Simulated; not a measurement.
# SrZrC4: one candidate structure, part 2 of 3

Where does SrZrC4 go from the start given, RbAlF4 type (P4/mmm, No. 123)?

DFT PBE, scalar-relativistic, plane waves, PAW. Earlier steps stand in the parts before.

**3. Rough relaxation on the coarse mesh**

The input, input.yaml:

```yaml
crystal:
  lattice:
    - [3.4843853046, 0.0, 0.0]
    - [0.0, 3.4843853046, 0.0]
    - [0.0, 0.0, 6.0058170254]
  atoms:
    - { symbol: Sr, position: [0.5, 0.5, 0.5] }
    - { symbol: Zr, position: [0.0, 0.0, 0.0] }
    - { symbol: C, position: [0.5, 0.0, 0.0] }
    - { symbol: C, position: [0.0, 0.5, 0.0] }
    - { symbol: C, position: [0.0, 0.0, 0.277] }
    - { symbol: C, position: [0.0, 0.0, 0.723] }
basis:
  ecutwfc: 420
kpoints:
  mp_grid: { grid: [6, 6, 4] }
hamiltonian:
  xc: pbe
scf:
  occupations: { method: gaussian, width: 0.1 }
  lower_state_search: "off"
output:
  forces: true
  stress: true
  eigenvalues: true
relax:
  adjacent_minimum: "off"
  f_tol: 0.04
  max_steps: 70
  cell: { stress_tol: 0.4 }
```

Launch:

```sh
dft run input.yaml --threads 1 --pin off --max-ram 2560MiB --backend cpu --events-out ev --progress --plain --runs-dir out
```

What it wrote:

```text
Warning: RAYON_NUM_THREADS=1 ignored (pool sized by the plan → 1); use --threads N
Engine: dft, aarch64-unknown-linux-gnu
Pseudopotentials: kind: paw
Pseudopotential: Sr, paw, valence charge 10, recommended cutoff 420 eV (normal), Sr.paw
Pseudopotential: Zr, paw, valence charge 12, recommended cutoff 420 eV (normal), Zr.paw
Pseudopotential: C, paw, valence charge 4, recommended cutoff 420 eV (normal), C.paw
Functional definition: PBE
  parameter kappa = 0.804
  parameter beta = 0.06672455060314922
  exchange = pbe_x(kappa = kappa, mu = beta*pi^2/3)
  correlation = pbe_c(beta = beta)
Crystal: 6 atoms, lattice volume = 72.916 Å³
Basis set: ecut = 420 eV, 1409 PW (Γ), exchange–correlation on 48×48×90 points (8 copies of the dense FFT grid, shifted against one another)
Bands: 25, of which v1, the nominal top of the filled ones, is band 19 counted from 1 (18 counted from 0)
Symmetry: 16 space group operations
Space group: P4/mmm (ITA 123), of the structure as read, at distance tolerance 4.2e-5 Å
k-points: 30 of 144
Non-local potential: Sr, projectors of the file, l = 0: 3, l = 1: 2, l = 2: 2
Non-local potential: Zr, projectors of the file, l = 0: 3, l = 1: 2, l = 2: 2, l = 3: 2
Non-local potential: C, projectors of the file, l = 0: 2, l = 1: 2, l = 2: 1
PAW form: soft (Blöchl's): semilocal exchange-correlation on the pseudo side does not see the compensation charge
PAW one-centre angular grid: Sr, 110 points (default); XC on 64 Gauss nodes
PAW one-centre angular grid: Zr, 590 points (default); XC on 64 Gauss nodes
PAW one-centre angular grid: C, 110 points (default); XC on 64 Gauss nodes
Initial density: superposition of atomic densities (neutral atoms: chi_scale 0, normalization atom), corrected by the library's trained network
Initial wavefunctions: pseudopotential atomic-orbital guess
Functional: x = pbe(κ = 0.804, μ = 0.2195149727645171), c = pbe(β = 0.06672455060314922)
SCF iter   1: F=—  HF=-8706.641820 eV  |F-HF|=—  |Δ(HF+E_count)|=         —  Δρ=3.93e-2  dr2=2.99e0  ethr=1.77e-3  ⟨swp⟩=7.8  Hψ=4075  notcnv=0
preconditioner: auto → Kerker (q_TF=auto, 2.447 Å⁻¹)  [metal: Δε(μ)=0.040 eV  Ē_g=10.282 eV  σ=0.100 eV  W_gap=0.22  n_scr=16 (ndim 8)  ℏωp=23.0 eV  f_vac=0.006  D(μ)=2.41/eV (n_scr^D=16)]
SCF iter   2: F=—  HF=-8706.380408 eV  |F-HF|=—  |Δ(HF+E_count)|=   2.61e-1  Δρ=2.14e-2  dr2=1.08e0  ethr=1.77e-3  ⟨swp⟩=2.0  Hψ=1127  notcnv=0  defer=25
preconditioner: auto → none  [insulator: Δε(μ)=0.135 eV  Ē_g=10.254 eV  σ=0.100 eV  W_gap=0.61  n_scr=16 (ndim 8)  ℏωp=23.0 eV  f_vac=0.002  D(μ)=2.04/eV (n_scr^D=16)  ε∞_Penn≈6.0]
SCF iter   3: F=—  HF=-8706.269753 eV  |F-HF|=—  |Δ(HF+E_count)|=   1.11e-1  Δρ=7.74e-3  dr2=1.17e-1  ethr=1.77e-3  ⟨swp⟩=2.2  Hψ=1034  notcnv=0  defer=25
SCF iter   4: F=—  HF=-8706.249779 eV  |F-HF|=—  |Δ(HF+E_count)|=   2.00e-2  Δρ=1.95e-3  dr2=7.43e-3  ethr=3.08e-4  ⟨swp⟩=1.9  Hψ=1109  notcnv=0  defer=24
SCF iter   5: F=—  HF=-8706.248938 eV  |F-HF|=—  |Δ(HF+E_count)|=   8.41e-4  Δρ=7.01e-4  dr2=6.68e-4  ethr=1.96e-5  ⟨swp⟩=2.0  Hψ=1035  notcnv=0  defer=24
SCF iter   6: F=—  HF=-8706.248852 eV  |F-HF|=—  |Δ(HF+E_count)|=   8.57e-5  Δρ=1.69e-4  dr2=1.96e-5  ethr=1.76e-6  ⟨swp⟩=2.0  Hψ=952  notcnv=0  defer=24
SCF iter   7: F=—  HF=-8706.248943 eV  |F-HF|=—  |Δ(HF+E_count)|=   9.07e-5  Δρ=3.36e-5  dr2=3.41e-7  ethr=5.15e-8  ⟨swp⟩=2.0  Hψ=1183  notcnv=0  defer=24
SCF iter   8: F=-8706.248943 eV  HF=-8706.248943 eV  |F-HF|=5.65e-8  |Δ(HF+E_count)|=   3.90e-7  Δρ=8.47e-6  dr2=7.16e-8  ethr=2.63e-10  ⟨swp⟩=10.8  Hψ=4178  notcnv=0
SCF 1 converged in 8 iterations: F = -8706.248943 eV  dr2 = 7.16e-8
relax step   1: F+E_penalty+E_count = -8706.24894302 eV  Δ(F+E_penalty+E_count) = +0.000e0 eV  max|allowed force component| = 1.158e1 eV/Å  Δτ_max = 0.0000 Å  P = +86.222 GPa  Ω = 72.916 Å³  (8 SCF iters, dr2 threshold 1.00e-7 eV, accepted)
Crystal: 6 atoms, lattice volume = 81.560 Å³
Basis set: ecut = 420 eV, 1565 PW (Γ), exchange–correlation on 48×48×90 points (8 copies of the dense FFT grid, shifted against one another)
Initial density: handed on by an earlier stage of this run
Initial wavefunctions: those handed on with the density
iter 1 solved again at ethr=2.79e-3 eV; its pass at ethr=3.10e-3 eV (dr2=1.06e0 eV) is discarded
SCF iter   1: F=—  HF=-8712.043016 eV  |F-HF|=—  |Δ(HF+E_count)|=         —  Δρ=2.79e-2  dr2=1.06e0  ethr=2.79e-3  ⟨swp⟩=1.0  Hψ=4464  notcnv=0
preconditioner: auto → Kerker (q_TF=auto, 2.402 Å⁻¹)  [metal: Δε(μ)=0.051 eV  Ē_g=9.681 eV  σ=0.100 eV  W_gap=0.28  n_scr=16 (ndim 8)  ℏωp=21.8 eV  f_vac=0.005  D(μ)=2.94/eV (n_scr^D=20)]
SCF iter   2: F=—  HF=-8711.907755 eV  |F-HF|=—  |Δ(HF+E_count)|=   1.35e-1  Δρ=1.43e-2  dr2=3.01e-1  ethr=2.78e-3  ⟨swp⟩=2.0  Hψ=860  notcnv=0
SCF iter   3: F=—  HF=-8711.855609 eV  |F-HF|=—  |Δ(HF+E_count)|=   5.21e-2  Δρ=2.68e-3  dr2=8.33e-3  ethr=7.92e-4  ⟨swp⟩=2.2  Hψ=1133  notcnv=0  defer=13
SCF iter   4: F=—  HF=-8711.856237 eV  |F-HF|=—  |Δ(HF+E_count)|=   6.29e-4  Δρ=1.13e-3  dr2=2.06e-3  ethr=2.19e-5  ⟨swp⟩=2.3  Hψ=1095  notcnv=0  defer=13
SCF iter   5: F=—  HF=-8711.856806 eV  |F-HF|=—  |Δ(HF+E_count)|=   5.69e-4  Δρ=3.46e-4  dr2=2.03e-4  ethr=5.42e-6  ⟨swp⟩=2.3  Hψ=1103  notcnv=0  defer=13
SCF iter   6: F=—  HF=-8711.857084 eV  |F-HF|=—  |Δ(HF+E_count)|=   2.78e-4  Δρ=9.49e-5  dr2=1.04e-5  ethr=5.33e-7  ⟨swp⟩=2.0  Hψ=1079  notcnv=0  defer=13
SCF iter   7: F=—  HF=-8711.857088 eV  |F-HF|=—  |Δ(HF+E_count)|=   4.18e-6  Δρ=2.40e-5  dr2=1.49e-6  ethr=2.75e-8  ⟨swp⟩=2.0  Hψ=1151  notcnv=0  defer=13
SCF iter   8: F=-8711.857088 eV  HF=-8711.857088 eV  |F-HF|=2.38e-8  |Δ(HF+E_count)|=   8.57e-8  Δρ=6.09e-6  dr2=6.98e-8  ethr=1.58e-9  ⟨swp⟩=9.3  Hψ=3447  notcnv=0
SCF 2 converged in 8 iterations: F = -8711.857088 eV  dr2 = 6.98e-8
relax step   2: F+E_penalty+E_count = -8711.85708826 eV  Δ(F+E_penalty+E_count) = -5.608e0 eV  max|allowed force component| = 8.062e0 eV/Å  Δτ_max = 0.0958 Å  P = +52.079 GPa  Ω = 81.560 Å³  energy of the carried Pulay correction = -1.713e-2 eV  (8 SCF iters, dr2 threshold 6.00e-7 eV, accepted)
Crystal: 6 atoms, lattice volume = 89.027 Å³
Basis set: ecut = 420 eV, 1749 PW (Γ), exchange–correlation on 48×48×90 points (8 copies of the dense FFT grid, shifted against one another)
iter 1 solved again at ethr=9.08e-4 eV; its pass at ethr=3.10e-3 eV (dr2=3.45e-1 eV) is discarded
SCF iter   1: F=—  HF=-8716.602278 eV  |F-HF|=—  |Δ(HF+E_count)|=         —  Δρ=1.71e-2  dr2=3.45e-1  ethr=9.08e-4  ⟨swp⟩=1.1  Hψ=4636  notcnv=0
preconditioner: auto → Kerker (q_TF=auto, 2.367 Å⁻¹)  [metal: Δε(μ)=0.018 eV  Ē_g=9.420 eV  σ=0.100 eV  W_gap=0.10  n_scr=20 (ndim 8)  ℏωp=20.8 eV  f_vac=0.003  D(μ)=2.54/eV (n_scr^D=16)]
SCF iter   2: F=—  HF=-8716.569562 eV  |F-HF|=—  |Δ(HF+E_count)|=   3.27e-2  Δρ=9.84e-3  dr2=1.11e-1  ethr=9.07e-4  ⟨swp⟩=1.0  Hψ=750  notcnv=0
SCF iter   3: F=—  HF=-8716.553615 eV  |F-HF|=—  |Δ(HF+E_count)|=   1.59e-2  Δρ=1.84e-3  dr2=4.56e-3  ethr=2.93e-4  ⟨swp⟩=2.3  Hψ=995  notcnv=0
SCF iter   4: F=—  HF=-8716.554352 eV  |F-HF|=—  |Δ(HF+E_count)|=   7.37e-4  Δρ=5.61e-4  dr2=5.40e-4  ethr=1.20e-5  ⟨swp⟩=2.1  Hψ=1123  notcnv=0  defer=1
SCF iter   5: F=—  HF=-8716.554506 eV  |F-HF|=—  |Δ(HF+E_count)|=   1.54e-4  Δρ=2.20e-4  dr2=6.21e-5  ethr=1.42e-6  ⟨swp⟩=2.1  Hψ=1022  notcnv=0  defer=1
SCF iter   6: F=—  HF=-8716.554559 eV  |F-HF|=—  |Δ(HF+E_count)|=   5.35e-5  Δρ=4.58e-5  dr2=3.68e-6  ethr=1.63e-7  ⟨swp⟩=2.1  Hψ=1134  notcnv=0  defer=1
SCF iter   7: F=-8716.554560 eV  HF=-8716.554561 eV  |F-HF|=2.16e-7  |Δ(HF+E_count)|=   1.56e-6  Δρ=1.42e-5  dr2=5.41e-7  ethr=1.58e-9  ⟨swp⟩=8.7  Hψ=3855  notcnv=0
the search or the solves at the SCF's close seem to have found levels that the self-consistency loop had missed (the run counts 1). By its estimate they hold under 1e-12 electrons; where the run keeps them, the occupations were computed again with them
SCF 3 converged in 7 iterations: F = -8716.554560 eV  dr2 = 5.41e-7
relax step   3: F+E_penalty+E_count = -8716.55456041 eV  Δ(F+E_penalty+E_count) = -4.697e0 eV  max|allowed force component| = 7.564e0 eV/Å  Δτ_max = 0.1625 Å  P = +27.607 GPa  Ω = 89.027 Å³  energy of the carried Pulay correction = -3.046e-2 eV  (7 SCF iters, dr2 threshold 6.00e-7 eV, accepted)
[... from here on, the SCF cycles and remarks between the steps are left out ...]
relax step   4: F+E_penalty+E_count = -8720.80342490 eV  Δ(F+E_penalty+E_count) = -4.249e0 eV  max|allowed force component| = 9.716e0 eV/Å  Δτ_max = 0.1944 Å  P = +11.841 GPa  Ω = 92.797 Å³  energy of the carried Pulay correction = -3.675e-2 eV  (7 SCF iters, dr2 threshold 6.00e-7 eV, accepted)
relax step   5: F+E_penalty+E_count = -8724.97525047 eV  Δ(F+E_penalty+E_count) = -4.172e0 eV  max|allowed force component| = 5.811e0 eV/Å  Δτ_max = 0.1947 Å  P = +9.119 GPa  Ω = 93.746 Å³  energy of the carried Pulay correction = -3.828e-2 eV  (7 SCF iters, dr2 threshold 6.00e-7 eV, accepted)
relax step   6: F+E_penalty+E_count = -8718.72045867 eV  Δ(F+E_penalty+E_count) = +6.255e0 eV  max|allowed force component| = 6.084e1 eV/Å  Δτ_max = 0.1948 Å  P = +36.010 GPa  Ω = 95.797 Å³  energy of the carried Pulay correction = -4.155e-2 eV  (9 SCF iters, dr2 threshold 6.00e-7 eV, rejected (line search))
relax step   7: F+E_penalty+E_count = -8725.40667612 eV  Δ(F+E_penalty+E_count) = -4.314e-1 eV  max|allowed force component| = 3.885e0 eV/Å  Δτ_max = 0.0166 Å  P = +5.077 GPa  Ω = 97.356 Å³  energy of the carried Pulay correction = -4.398e-2 eV  (11 SCF iters, accepted)
relax step   8: F+E_penalty+E_count = -8725.63850153 eV  Δ(F+E_penalty+E_count) = -2.318e-1 eV  max|allowed force component| = 3.180e-2 eV/Å  Δτ_max = 0.0310 Å  P = +1.822 GPa  Ω = 102.105 Å³  energy of the carried Pulay correction = -5.112e-2 eV  (6 SCF iters, dr2 threshold 6.00e-7 eV, accepted)
relax step   9: F+E_penalty+E_count = -8725.64731320 eV  Δ(F+E_penalty+E_count) = -8.812e-3 eV  max|allowed force component| = 3.683e-1 eV/Å  Δτ_max = 0.0057 Å  P = +0.961 GPa  Ω = 103.203 Å³  energy of the carried Pulay correction = -5.272e-2 eV  (6 SCF iters, dr2 threshold 6.00e-7 eV, accepted)
relax step  10: F+E_penalty+E_count = -8725.64951870 eV  Δ(F+E_penalty+E_count) = -2.205e-3 eV  max|allowed force component| = 2.020e-2 eV/Å  Δτ_max = 0.0002 Å  P = -0.024 GPa  Ω = 104.108 Å³  energy of the carried Pulay correction = -5.402e-2 eV  (6 SCF iters, dr2 threshold 6.00e-7 eV, accepted)
relax step  11: F+E_penalty+E_count = -8725.97491815 eV  Δ(F+E_penalty+E_count) = -3.254e-1 eV  max|allowed force component| = 9.739e-2 eV/Å  Δτ_max = 0.0000 Å  P = +2.638 GPa  Ω = 104.108 Å³  stress off target by 3.64e0 GPa  SCF on the basis re-selected at this cell (its energy is not comparable with the rows above)  (7 SCF iters)
relax step  12: F+E_penalty+E_count = -8726.00873059 eV  Δ(F+E_penalty+E_count) = -3.381e-2 eV  max|allowed force component| = 2.252e-1 eV/Å  Δτ_max = 0.0038 Å  P = +0.696 GPa  Ω = 107.128 Å³  energy of the carried Pulay correction = -4.205e-3 eV  (6 SCF iters, dr2 threshold 6.00e-7 eV, accepted)
relax step  13: F+E_penalty+E_count = -8726.01254958 eV  Δ(F+E_penalty+E_count) = -3.819e-3 eV  max|allowed force component| = 1.119e-2 eV/Å  Δτ_max = 0.0033 Å  P = -0.174 GPa  Ω = 108.438 Å³  energy of the carried Pulay correction = -6.352e-3 eV  (6 SCF iters, dr2 threshold 6.00e-7 eV, accepted)
iter 1 solved again at ethr=1.60e-6 eV; its pass at ethr=3.10e-3 eV (dr2=6.09e-4 eV) is discarded
SCF iter   1: F=—  HF=-8726.019047 eV  |F-HF|=—  |Δ(HF+E_count)|=         —  Δρ=1.60e-4  dr2=5.17e-6  ethr=1.60e-6  ⟨swp⟩=3.4  Hψ=6256  notcnv=0
preconditioner: auto → Kerker (q_TF=auto, 2.291 Å⁻¹)  [metal: Δε(μ)=0.066 eV  Ē_g=10.150 eV  σ=0.100 eV  W_gap=0.35  n_scr=20 (ndim 8)  ℏωp=18.9 eV  f_vac=0.000  D(μ)=4.15/eV (n_scr^D=36)]
SCF iter   2: F=—  HF=-8726.019227 eV  |F-HF|=—  |Δ(HF+E_count)|=   1.80e-4  Δρ=8.41e-5  dr2=1.22e-6  ethr=1.36e-8  ⟨swp⟩=2.5  Hψ=1359  notcnv=0
SCF iter   3: F=—  HF=-8726.019235 eV  |F-HF|=—  |Δ(HF+E_count)|=   7.29e-6  Δρ=1.00e-5  dr2=5.85e-8  ethr=3.21e-9  ⟨swp⟩=2.0  Hψ=1080  notcnv=0
SCF iter   4: F=—  HF=-8726.019235 eV  |F-HF|=—  |Δ(HF+E_count)|=   7.64e-8  Δρ=2.05e-6  dr2=1.90e-8  ethr=1.54e-10  ⟨swp⟩=2.2  Hψ=1041  notcnv=0
SCF iter   5: F=—  HF=-8726.019235 eV  |F-HF|=—  |Δ(HF+E_count)|=   1.67e-9  Δρ=9.46e-7  dr2=3.98e-9  ethr=5.01e-11  ⟨swp⟩=2.2  Hψ=898  notcnv=0
SCF iter   6: F=-8726.019235 eV  HF=-8726.019235 eV  |F-HF|=3.46e-11  |Δ(HF+E_count)|=  2.18e-10  Δρ=2.20e-7  dr2=7.89e-11  ethr=1.01e-11  ⟨swp⟩=6.8  Hψ=3346  notcnv=0
SCF 14 converged in 6 iterations: F = -8726.019235 eV  dr2 = 7.89e-11
relax step  14: F+E_penalty+E_count = -8726.01923465 eV  Δ(F+E_penalty+E_count) = -6.685e-3 eV  max|allowed force component| = 9.469e-3 eV/Å  Δτ_max = 0.0000 Å  P = -0.172 GPa  Ω = 108.438 Å³  stress off target by 2.02e-1 GPa  SCF on the basis re-selected at this cell (its energy is not comparable with the rows above)  (6 SCF iters)
basis re-selected at this cell: Δ(F+E_penalty+E_count) = -6.685e-3 eV, ΔP = +0.002 GPa vs the last step (what re-selecting the basis moved, of the pressure what is left beyond the Pulay correction that the steps carried, after the strain that the cell walked since its last selection, with what the two solves' SCF thresholds leave and, on support functions, any second-order correction that the steps lacked; it is no measure of the basis error at this ecutwfc). This SCF's stress stands 2.02e-1 GPa from its target on what of the cell is left free (relax.cell.stress_tol is 4.00e-1 GPa) and its largest allowed force component is 9.47e-3 eV/Å (relax.f_tol is 4.00e-2 eV/Å): within both
SCF converged after 6 iterations
Free energy (F): -8726.019235 eV
Harris-Foulkes:  -8726.019235 eV  (|F-HF|=3.46e-11)
Internal energy: -8725.998475 eV  (E = F + TS)
E sigma→0 (E₀):  -8726.008855 eV
Entropy (-TS):   -0.020760 eV (-3.460 meV/atom)
Fermi energy:    6.616722 eV
--- Per-component energies (eV) ---
  E_band       = -273.466475
  E_kinetic    = 912.843288
  E_local      = -2073.628445  (includes V_loc(G=0)·N_el)
  E_nonlocal   = 392.350189
  E_hartree    = 610.217323
  E_xc         = -521.020564
  E_vxc        = -582.447921  (∫ρ·V_xc dr)
  E_paw        = -6041.946263  (= ΣΔE_a)
  E_vpaw       = -143.018416  (= ΣTr[D̂ρ^β])
  E_aug_tail   = 0.000044  (compensation charges beyond the density's cutoff)
  E_ewald      = -2004.814045
  E_smearing   = -0.020760  (= −TS)
  E_closure    = 0.000000  (closes the sum)
  Σ components = -8726.019235   (vs F -8726.019235, Δ=0.00e0)
--- Forces (eV/Å), atoms counted from 1 ---
  atom   1  Sr     0.00000000     0.00000000     0.00000000
  atom   2  Zr     0.00000000     0.00000000     0.00000000
  atom   3  C     -0.00000000    -0.00000000     0.00000000
  atom   4  C      0.00000000     0.00000000     0.00000000
  atom   5  C      0.00000000     0.00000000    -0.00946851
  atom   6  C      0.00000000     0.00000000     0.00946851
  max |Σ_I F_I| component: 3.11e-30 eV/Å
--- Stress (GPa, compression-positive) ---
       -0.201653       0.000000       0.000000
        0.000000      -0.201653       0.000000
        0.000000       0.000000      -0.113435
  P = ⅓ Tr σ = -0.1722 GPa (-1.722 kbar)
--- Band table (eV; the first three rows and the last of 30) ---
  k-point 0: bands = ["-40.5491", "-28.8928", "-18.8524", "-18.8524", "-18.7040", "-10.8415", "-10.8058", "-10.8058", "-7.1575", "-3.1573", "-2.0962", "1.6709", "3.0811", "3.9326", "3.9326", "6.4299", "6.4647", "6.4647", "7.1966", "7.8352", "7.8352", "8.4710", "8.4710", "9.1613", "9.3402"]
  k-point 1: bands = ["-40.5491", "-28.8928", "-18.8524", "-18.8524", "-18.7049", "-10.8450", "-10.8058", "-10.8058", "-7.1178", "-3.1654", "-2.0934", "1.2164", "3.4478", "3.8667", "3.8667", "6.2819", "6.2819", "6.5980", "6.9754", "8.3849", "8.3849", "8.6270", "8.6270", "9.3703", "9.5693"]
  k-point 2: bands = ["-40.5491", "-28.8928", "-18.8523", "-18.8523", "-18.7058", "-10.8486", "-10.8058", "-10.8058", "-7.0771", "-3.1760", "-2.0906", "0.9059", "3.6266", "3.8042", "3.8042", "6.1665", "6.1665", "6.8026", "6.8557", "8.4204", "8.4204", "9.4020", "9.8906", "9.8906", "9.9524"]
  k-point 29: bands = ["-40.5477", "-28.8833", "-18.9058", "-18.9058", "-18.6946", "-10.9019", "-10.9019", "-10.8213", "-7.0023", "-1.0353", "-1.0353", "0.8975", "2.9603", "2.9603", "3.3598", "3.7793", "3.8713", "4.7700", "6.1357", "6.1357", "8.7936", "8.7936", "9.1500", "10.4374", "12.0234"]
--- Relaxed structure (12 steps of the walk, 11 accepted, 2 SCFs on fresh bases) ---
  F+E_penalty+E_count = -8726.01923465 eV   max|allowed force component| = 9.469e-3 eV/Å   (the final SCF, on the basis selected at the relaxed cell)
  cell:  # Å, volume = 108.4376 Å³
    - [4.277000764913844, 9.637767122888045e-34, 0.0]
    - [-9.637767122888045e-34, 4.277000764913844, 0.0]
    - [0.0, 0.0, 5.927904980735079]
  atoms:
    - { symbol: Sr, position: [0.5, 0.5, 0.5] }
    - { symbol: Zr, position: [-2.7452157347418594e-35, 5.353069474563714e-36, 9.628018239873428e-19] }
    - { symbol: C, position: [0.5, 2.8144308865005502e-36, 9.628018239873428e-19] }
    - { symbol: C, position: [3.553981569751833e-35, 0.5, 9.628018239873428e-19] }
    - { symbol: C, position: [-8.775873993906879e-36, -5.574884075447635e-37, 0.3937217430534015] }
    - { symbol: C, position: [-4.160780853082452e-36, -9.083434416425268e-37, 0.6062782569465986] }
```

Wall time 61 s (1 thread of Arm Neoverse V1, shared host); peak memory 0.4 GiB.

The steps of the relaxation:

| step | energy from step 1 (eV/cell) | largest force component (eV/Å) | pressure (GPa) | volume (Å³) |
| --- | --- | --- | --- | --- |
| 1 | 0.0000 | 11.5778 | 86.22 | 72.92 |
| 2 | -5.6081 | 8.0619 | 52.08 | 81.56 |
| 3 | -10.3056 | 7.5637 | 27.61 | 89.03 |
| 4 | -14.5545 | 9.7162 | 11.84 | 92.80 |
| 5 | -18.7263 | 5.8111 | 9.12 | 93.75 |
| 6 | -12.4715 | 60.8444 | 36.01 | 95.80 |
| 7 | -19.1577 | 3.8846 | 5.08 | 97.36 |
| 8 | -19.3896 | 0.0318 | 1.82 | 102.11 |
| 9 | -19.3984 | 0.3683 | 0.96 | 103.20 |
| 10 | -19.4006 | 0.0202 | -0.02 | 104.11 |
| 11 | -19.7260 | 0.0974 | 2.64 | 104.11 |
| 12 | -19.7598 | 0.2252 | 0.70 | 107.13 |
| 13 | -19.7636 | 0.0112 | -0.17 | 108.44 |
| 14 | -19.7703 | 0.0095 | -0.17 | 108.44 |

Step 1 is the start. Steps 11, 14 each repeat the geometry before them on a plane-wave basis chosen anew, so the energy can jump there without any move. Step 6 was tried and not accepted.

|  | before | after | change |
| --- | --- | --- | --- |
| a (Å) | 3.484 | 4.277 | +22.7 % |
| b (Å) | 3.484 | 4.277 | +22.7 % |
| c (Å) | 6.006 | 5.928 | -1.3 % |
| volume (Å³/atom) | 12.15 | 18.07 | +48.7 % |
| shortest distance (Å) | 1.664 | 1.260 | -24.3 % |
| space group (0.01 Å) | P4/mmm | P4/mmm | same |

Forces and stress were held to the start's 16 operations: a distortion of lower symmetry was not tested.

[end of part 2 of 3]
